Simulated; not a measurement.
# NSe (charge -1): a test of scalar relativity

Computed with an electronic-structure code, Python API.

Notebook, run cell by cell (the value of a cell's last expression is shown):

**Cell 1**
```python
import warnings

import dft
import numpy as np
```

**Cell 2**
```python
warnings.simplefilter('ignore', dft.DeckWarning)
```

**Cell 3**
```python
geometry_ang = [
    ('Se', [0.0, 0.0, 0.0]),
    ('N', [0.0, 0.0, 1.87]),
]
geometry = dft.Crystal.molecule()
for symbol, xyz in geometry_ang:
    geometry = geometry.atom(symbol, xyz)

base = (
    geometry.calculation()
    .functional('HF')
    .charge(-1)
    .spin('collinear', total=2)
    .forces()
)
# a set contracted for a scalar-relativistic Hamiltonian goes with the relativistic run
sets = {'none': 'cc-pVTZ', 'scalar': 'cc-pVTZ-DK'}
found = {kind: base.basis(gaussian=basis).pseudopotentials(relativity=kind).run().report for kind, basis in sets.items()}
for kind, each in found.items():
    dipole = 4.803205 * np.linalg.norm(each['charge_distribution']['dipole_moment_e_ang'])
    print(f'{kind:7s} E = {each["free_energy_ev"]:.4f} eV  dipole {dipole:.3f} D  largest force component {np.abs(each["forces_ev_ang"]).max():.4f} eV/A')
print(f'relativity lowers the total energy by {found["none"]["free_energy_ev"] - found["scalar"]["free_energy_ev"]:.3f} eV')
```
Output:
```text
none    E = -66785.7032 eV  dipole 1.206 D  largest force component 1.2084 eV/A
scalar  E = -67554.1083 eV  dipole 1.257 D  largest force component 1.1725 eV/A
relativity lowers the total energy by 768.405 eV
```

What to keep in mind:
- Total energies depend on the basis set; only differences at equal settings carry meaning.
- The geometry is a force-field or estimated start, not a minimum of this method. The basis set changes with the Hamiltonian (a set recontracted for scalar relativity), and most of the change in the total lies in the cores.
- The species is open-shell (spin multiplicity 3).
- An ion's dipole depends on the origin; the program takes it about the centre of nuclear charge.
- The spin state was assumed, and another may lie lower.
- Anions want diffuse functions, which this basis lacks.
- The whole script took 1.9 s on 1 thread of Intel(R) Xeon(R) 6975P-C (Granite Rapids) (shared host), peak memory 0.2 GiB.
